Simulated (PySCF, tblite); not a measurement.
**C5H9B2Cl3: geometry, infrared bands and NMR shifts**

What infrared bands and NMR shifts should C5H9B2Cl3 (`BC(B)(C)/C=C\C(Cl)(Cl)Cl`) show?

The runs use tblite 0.8.0 and PySCF 2.14.0, with density-fitted response routines of our own; the level of theory stands in each step. All values are computed, except where a source is named. Atoms count from 0, in the outputs and in this text.

### 1 Starting geometry

19 atoms, charge 0, multiplicity 1; geometry from: force field or distance geometry start.

Bonds of the start (Å): B0–C1 1.55, C1–B2 1.61, C1–C3 1.54, C1–C4 1.44, C4–C5 1.34, C5–C6 1.45, C6–Cl7 1.82, C6–Cl8 1.80, C6–Cl9 1.77, B0–H10 1.20, B0–H11 1.19, B2–H12 1.19, B2–H13 1.20, C3–H14 1.11, C3–H15 1.10, C3–H16 1.10, C4–H17 1.11, C5–H18 1.11.

### 2 Optimising the geometry with GFN2-xTB

The job: settings as JSON, then the geometry in Å.

```
{"job": {"kind": "relax", "xc": "GFN2-xTB", "basis": "xTB"}, "charge": 0, "multiplicity": 1}
B     -0.435800    -1.484300    -0.059800
C     -0.639500     0.055500    -0.011500
B     -0.948000     0.501700     1.508400
C     -1.953200     0.329200    -0.760900
C      0.330100     0.953700    -0.570900
C      1.654700     0.756600    -0.496600
C      2.296100    -0.362900     0.168300
Cl     4.023000     0.175500     0.368900
Cl     2.493400    -1.834300    -0.842500
Cl     1.823900    -0.712400     1.835700
H     -0.726900    -2.067200     0.950900
H     -0.790800    -2.039800    -1.044600
H     -1.107100    -0.292000     2.379300
H     -1.608300     1.505900     1.549100
H     -1.663500     0.242700    -1.832500
H     -2.288200     1.343400    -0.511000
H     -2.684500    -0.457400    -0.540200
H     -0.040800     1.846600    -1.113200
H      2.255700     1.548700    -0.984300
```

Command:

```
OMP_NUM_THREADS=1 python probes_run.py task.json out
```

The driver reads the jobs from task.json and runs them one after another.

What it wrote:

```text
step      E/eV     max force
  0    -852.11931    2.125
  1    -852.39983    1.334
  2    -852.58241    1.409
  3    -852.71775    0.947
  4    -852.83600    0.589
  5    -852.88813    0.531
  6    -852.92594    0.465
  7    -852.95206    0.333
  8    -852.96887    0.314
  9    -852.98718    0.295
 10    -853.00383    0.288
 11    -853.01661    0.217
 12    -853.02636    0.254
 13    -853.03524    0.298
 14    -853.04462    0.252
 15    -853.05469    0.226
 16    -853.06502    0.232
 17    -853.07588    0.255
 18    -853.08728    0.304
 19    -853.09829    0.251
 20    -853.10835    0.255
 21    -853.11789    0.254
 22    -853.12794    0.271
 23    -853.13943    0.303
 24    -853.15251    0.268
 25    -853.16706    0.339
 26    -853.18492    0.363
 27    -853.21097    0.587
 28    -853.24698    0.868
 29    -853.29803    0.915
 30    -853.37587    0.702
 31    -853.36321    0.688
 32    -853.46277    0.552
 33    -853.49283    0.414
 34    -853.54587    0.364
 35    -853.56663    0.424
 36    -853.59238    0.325
 37    -853.61182    0.238
 38    -853.62239    0.238
 39    -853.63612    0.207
 40    -853.64678    0.264
 41    -853.65725    0.245
 42    -853.66772    0.224
 43    -853.67892    0.245
 44    -853.69132    0.314
 45    -853.70787    0.373
 46    -853.72944    0.415
 47    -853.75303    0.392
 48    -853.78677    0.422
 49    -853.81591    0.551
 50    -853.84573    0.514
 51    -853.85839    0.511
 52    -853.89602    0.483
 53    -853.91950    0.367
 54    -853.94043    0.269
 55    -853.95186    0.222
 56    -853.96209    0.193
 57    -853.97130    0.203
 58    -853.97820    0.201
 59    -853.98525    0.195
 60    -853.99226    0.188
 61    -854.00207    0.246
 62    -854.01603    0.364
 63    -854.03333    0.398
 64    -854.05226    0.359
 65    -854.07671    0.405
 66    -854.10924    0.527
 67    -854.16641    0.621
 68    -854.20090    0.669
 69    -854.23317    0.675
 70    -854.25787    0.409
 71    -854.27685    0.300
 72    -854.30051    0.436
 73    -854.33325    0.453
 74    -854.36383    0.431
 75    -854.38790    0.426
 76    -854.41381    0.439
 77    -854.43923    0.608
 78    -854.46305    0.576
 79    -854.48405    0.546
 80    -854.49868    0.229
 81    -854.50542    0.226
 82    -854.51286    0.215
 83    -854.52214    0.232
 84    -854.53063    0.209
 85    -854.53987    0.220
 86    -854.54970    0.223
 87    -854.55711    0.151
 88    -854.56145    0.114
 89    -854.56492    0.103
 90    -854.56844    0.118
 91    -854.57170    0.134
 92    -854.57421    0.098
 93    -854.57613    0.120
 94    -854.57804    0.117
 95    -854.58012    0.119
 96    -854.58177    0.081
 97    -854.58273    0.077
 98    -854.58328    0.066
 99    -854.58377    0.053
100    -854.58430    0.052
101    -854.58474    0.040
102    -854.58507    0.042
103    -854.58534    0.041
104    -854.58561    0.039
105    -854.58588    0.036
106    -854.58615    0.037
107    -854.58650    0.051
108    -854.58700    0.066
109    -854.58766    0.062
110    -854.58835    0.066
111    -854.58888    0.046
112    -854.58916    0.035
113    -854.58930    0.023
114    -854.58940    0.020
115    -854.58949    0.019
116    -854.58958    0.020
117    -854.58968    0.020
118    -854.58977    0.019
119    -854.58985    0.019
120    -854.58989    0.013
121    -854.58992    0.012
122    -854.58994    0.009
```

Along the way: (not every step is listed)

| step | energy from step 0 (eV) | largest force (eV/Å) |
| --- | --- | --- |
| 0 | 0.0000 | 2.1248 |
| 1 | -0.2805 | 1.3338 |
| 2 | -0.4631 | 1.4089 |
| 3 | -0.5984 | 0.9465 |
| 4 | -0.7167 | 0.5887 |
| 5 | -0.7688 | 0.5313 |
| 6 | -0.8066 | 0.4650 |
| 7 | -0.8327 | 0.3329 |
| 8 | -0.8496 | 0.3140 |
| 18 | -0.9680 | 0.3041 |
| 28 | -1.1277 | 0.8683 |
| 38 | -1.5031 | 0.2380 |
| 48 | -1.6675 | 0.4215 |
| 58 | -1.8589 | 0.2007 |
| 68 | -2.0816 | 0.6693 |
| 78 | -2.3437 | 0.5764 |
| 88 | -2.4421 | 0.1142 |
| 98 | -2.4640 | 0.0655 |
| 108 | -2.4677 | 0.0661 |
| 117 | -2.4704 | 0.0204 |
| 118 | -2.4705 | 0.0191 |
| 119 | -2.4705 | 0.0190 |
| 120 | -2.4706 | 0.0133 |
| 121 | -2.4706 | 0.0122 |
| 122 | -2.4706 | 0.0094 |

Distances of close pairs at the start and the end, largest changes first:

| bond | before (Å) | after (Å) | change (Å) |
| --- | --- | --- | --- |
| C6–Cl9 | 1.768 | 3.128 | +1.360 |
| B2–Cl9 | 3.044 | 1.710 | -1.334 |
| B0–Cl8 | 3.052 | 1.958 | -1.094 |
| C1–B2 | 1.614 | 2.660 | +1.046 |
| C5–C6 | 1.451 | 1.332 | -0.120 |
| C6–Cl7 | 1.820 | 1.714 | -0.106 |
| C4–C5 | 1.341 | 1.444 | +0.103 |
| C1–C4 | 1.435 | 1.358 | -0.077 |

The final coordinates are the input of the step that follows.

### 3 Infrared spectrum with GFN2-xTB

The job: settings as JSON, then the geometry in Å.

```
{"job": {"kind": "ir", "xc": "GFN2-xTB", "basis": "xTB"}, "charge": 0, "multiplicity": 1}
B     -0.173575    -1.707154    -0.584786
C     -0.606961    -0.173357    -0.540755
B     -0.374062     0.782615     1.930874
C     -2.056302     0.086655    -0.806754
C      0.229718     0.891783    -0.443983
C      1.671863     0.822947    -0.405131
C      2.392588    -0.276542    -0.192576
Cl     4.105631    -0.324729    -0.146202
Cl     1.665885    -1.823793     0.076595
Cl     1.073260     0.173045     2.607448
H     -0.773403    -2.400463     0.161218
H     -0.142012    -2.114134    -1.698881
H     -1.309532     0.080957     1.959121
H     -0.486009     1.947286     1.871380
H     -2.266373    -0.175052    -1.843928
H     -2.326286     1.128253    -0.645173
H     -2.682130    -0.549465    -0.186454
H     -0.164936     1.892276    -0.573710
H      2.212832     1.748123    -0.545765
```

What it wrote:

```text
mode    cm-1     km/mol
  1     -14.6      2.20
  2      53.5      9.15
  3      66.5     27.20
  4      77.6      0.99
  5      99.4     25.56
  6     122.0      4.98
  7     142.3      0.43
  8     178.2     33.77
  9     203.6      1.71
 10     271.7      2.82
 11     309.2      1.67
 12     318.2      5.35
 13     343.0      0.36
 14     368.9      0.60
 15     438.1     13.87
 16     487.0     13.14
 17     555.1      0.32
 18     574.6      3.32
 19     663.5      1.49
 20     710.4     47.53
 21     761.7      0.15
 22     778.8      4.96
 23     828.1      9.47
 24     856.1     23.25
 25     866.1     15.38
 26     872.9    176.62
 27     892.4      8.08
 28     942.3      6.62
 29     982.4     17.31
 30    1017.5     23.65
 31    1047.0     89.87
 32    1122.0      7.08
 33    1167.2     84.34
 34    1173.1      2.59
 35    1201.5     36.13
 36    1244.4      0.27
 37    1331.6      4.95
 38    1392.2     17.46
 39    1461.7      7.27
 40    1477.1     21.52
 41    1568.3     78.79
 42    1633.3     21.04
 43    2496.7    134.09
 44    2542.8     95.14
 45    2610.6     68.77
 46    2653.7     64.93
 47    3001.6     13.49
 48    3024.4     20.60
 49    3037.1     32.89
 50    3043.0     17.05
 51    3077.0      4.27
```

Which atoms move in the most intense modes:

| cm⁻¹ | km/mol | atoms |
| --- | --- | --- |
| 873 | 176.6 | H12 44 %, H13 36 % |
| 1047 | 89.9 | H11 37 %, H10 32 %, B0 15 % |
| 1167 | 84.3 | H12 44 %, H13 43 %, B2 11 % |
| 1568 | 78.8 | C1 40 %, C4 39 % |
| 2497 | 134.1 | H11 93 % |
| 2543 | 95.1 | H10 92 % |
| 2611 | 68.8 | H13 73 %, H12 24 % |
| 2654 | 64.9 | H12 69 %, H13 20 %, B2 11 % |

The optimised geometry no longer has the bonds of the starting formula, so what follows describes that rearranged structure.

### 4 Nuclear shieldings: PBE0/pcSseg-1

The job, as its differences from that of step 3:

```diff
@@ -1,2 +1,2 @@
-{"job": {"kind": "ir", "xc": "GFN2-xTB", "basis": "xTB"}, "charge": 0, "multiplicity": 1}
+{"job": {"kind": "nmr", "xc": "PBE0", "basis": "pcSseg-1"}, "charge": 0, "multiplicity": 1}
 B     -0.173575    -1.707154    -0.584786
```

Method: GIAO PBE0/pcSseg-1 NMR shielding, non-relativistic, gas phase.

What it wrote:

```text
coarse grid: 18056 points
cycle   1  E = -1625.1882880451  dE =  1.424e+00  |g| = 5.458e-01  |ddm| = 4.174e+00
cycle   2  E = -1625.0399329442  dE =  1.484e-01  |g| = 9.552e-01  |ddm| = 1.559e+00
cycle   3  E = -1625.2718901386  dE = -2.320e-01  |g| = 1.172e-01  |ddm| = 1.072e+00
cycle   4  E = -1625.2749130073  dE = -3.023e-03  |g| = 4.978e-02  |ddm| = 1.781e-01
cycle   5  E = -1625.2754787459  dE = -5.657e-04  |g| = 8.995e-03  |ddm| = 5.484e-02
cycle   6  E = -1625.2754988146  dE = -2.007e-05  |g| = 2.668e-03  |ddm| = 1.406e-02
cycle   7  E = -1625.2755005711  dE = -1.756e-06  |g| = 8.880e-04  |ddm| = 3.813e-03
final grid: 162048 points
cycle   8  E = -1625.3299117980  dE = -7.698e-05  |g| = 8.429e-03  |ddm| = 5.372e-02
cycle   9  E = -1625.3299066833  dE =  5.115e-06  |g| = 9.008e-03  |ddm| = 1.883e-02
cycle  10  E = -1625.3299277782  dE = -2.109e-05  |g| = 1.802e-03  |ddm| = 1.207e-02
cycle  11  E = -1625.3299285000  dE = -7.218e-07  |g| = 3.516e-04  |ddm| = 2.327e-03
cycle  12  E = -1625.3299285260  dE = -2.605e-08  |g| = 1.168e-04  |ddm| = 3.426e-04
cycle  13  E = -1625.3299285290  dE = -2.989e-09  |g| = 4.794e-05  |ddm| = 1.822e-04
cycle  14  E = -1625.3299285296  dE = -6.116e-10  |g| = 1.086e-05  |ddm| = 5.565e-05
converged SCF energy = -1625.3299285296

GIAO shielding tensors (ppm)
atom      isotropic    diamagn.    paramagn.     s11        s22        s33       span
  0 B      106.264     187.731     -81.468     82.663     97.391    138.738     56.075
  1 C       -0.857     258.672    -259.529   -132.073    -55.882    185.385    317.458
  2 B       65.090     190.247    -125.156     32.148     40.595    122.528     90.380
  3 C      157.869     246.072     -88.203    141.685    148.974    182.948     41.263
  4 C       69.940     254.650    -184.710    -18.757     82.958    145.619    164.376
  5 C       51.419     251.524    -200.105    -56.917     62.168    149.006    205.923
  6 C       57.723     254.151    -196.428    -17.324     73.873    116.621    133.945
  7 Cl     646.807    1144.220    -497.413    451.754    515.254    973.413    521.659
  8 Cl     712.467    1147.249    -434.781    490.945    573.400   1073.056    582.111
  9 Cl     790.344    1149.076    -358.731    518.300    706.952   1145.781    627.482
 10 H       27.890      29.445      -1.555     24.067     27.046     32.557      8.490
 11 H       27.823      28.874      -1.051     23.065     28.119     32.285      9.220
 12 H       26.790      30.292      -3.501     21.746     28.945     29.680      7.934
 13 H       26.637      30.010      -3.374     21.682     28.034     30.194      8.512
 14 H       29.553      27.959       1.594     25.792     27.200     35.667      9.876
 15 H       29.853      29.855      -0.001     26.338     28.625     34.597      8.260
 16 H       29.544      28.861       0.683     25.834     28.249     34.549      8.715
 17 H       26.158      33.835      -7.677     23.915     25.878     28.682      4.767
 18 H       25.386      30.314      -4.928     22.339     24.723     29.098      6.759
```

It took 1.8 min on 1 thread of Arm Neoverse N1, shared host; peak memory 1 GiB.

The references, computed at this level on geometries of the same kind, shield at (ppm): 1H TMS 31.72, 13C TMS 186.9, 11B BF3·OEt2 100.1, 35Cl HCl 950. Their shielding less the atom's gives the shift. The references are single molecules in the gas phase. Each atom is listed at this fixed geometry, with no averaging over motion; a spectrum would average atoms that exchange fast.

| atoms | σ (ppm) | δ (ppm) |
| --- | --- | --- |
| C1 | -0.9 | 187.8 |
| C5 | 51.4 | 135.5 |
| C6 | 57.7 | 129.2 |
| C4 | 69.9 | 117.0 |
| C3 | 157.9 | 29.1 |
| H18 | 25.39 | 6.33 |
| H17 | 26.16 | 5.56 |
| H13 | 26.64 | 5.08 |
| H12 | 26.79 | 4.93 |
| H11 | 27.82 | 3.89 |
| H10 | 27.89 | 3.83 |
| H16 | 29.54 | 2.17 |
| H14 | 29.55 | 2.16 |
| H15 | 29.85 | 1.86 |
| B2 | 65.1 | 35.0 |
| B0 | 106.3 | -6.2 |
| Cl7 | 647 | 303 |
| Cl8 | 712 | 237 |
| Cl9 | 790 | 159 |

The run also stored atomic charges by several schemes (e):

| atoms | Mulliken | IAO | Hirshfeld | ESP fit |
| --- | --- | --- | --- | --- |
| B0 | 0.09 | -0.28 | -0.03 | 0.04 |
| C1 | -0.38 | 0.03 | 0.00 | 0.21 |
| B2 | 0.10 | -0.12 | 0.06 | 0.05 |
| C3 | -0.17 | -0.41 | -0.10 | -0.63 |
| C4 | -0.19 | -0.18 | -0.06 | -0.23 |
| C5 | 0.14 | -0.14 | -0.05 | -0.08 |
| C6 | -0.24 | -0.09 | 0.02 | -0.17 |
| Cl7 | 0.02 | 0.04 | 0.01 | 0.04 |
| Cl8 | 0.12 | 0.36 | 0.24 | 0.21 |
| Cl9 | -0.22 | -0.08 | -0.09 | -0.14 |

Mayer bond orders: B0–C1 0.89, C1–B2 0.10, C1–C3 1.10, C1–C4 1.58, C4–C5 1.16, C5–C6 1.65, C6–Cl7 1.11, C6–Cl8 0.97, C6–Cl9 0.00.

### 5 Summary of results

| quantity | value |
| --- | --- |
| strongest single infrared mode (GFN2-xTB) | 873 cm⁻¹, 177 km/mol |
| zero-point energy (GFN2-xTB) | 80.2 kcal/mol |
| 13C shifts against TMS (PBE0/pcSseg-1) | 187.8, 135.5, 129.2, 117.0, 29.1 ppm |
| 1H shifts against TMS (PBE0/pcSseg-1) | 6.33, 5.56, 5.08, 4.93, 3.89, 3.83, 2.17, 2.16, 1.86 ppm |
| 11B shifts against BF3·OEt2 (PBE0/pcSseg-1) | 35.0, -6.2 ppm |
| 35Cl shifts against HCl (PBE0/pcSseg-1) | 303, 237, 159 ppm |

In words: Relaxing lowered the energy by 2.471 eV in 122 steps; the close pair that moved most is C6–Cl9, from 1.768 to 3.128 Å. The lowest mode is slightly imaginary (15i cm⁻¹), a soft motion within the noise of the Hessian, so the minimum is not strictly shown. The strongest single mode, at 873 cm⁻¹, moves mainly H12 and H13. Unscaled tight-binding wavenumbers are off by several per cent, some by more. Its intensities can rank the bands wrongly. The structure rearranged or came apart on optimisation; the results belong to the end geometry, not to the formula as drawn. C6 stands next to heavy halogen, whose spin-orbit shielding this run leaves out, so the computed shift lies too far downfield, most of all for carbon beside Br or I. Shifts at one fixed geometry are not the observed spectrum, which averages over the motion. At PBE0/pcSseg-1: The widest tensor belongs to Cl9: span 627 ppm, with a paramagnetic part of -359 ppm.
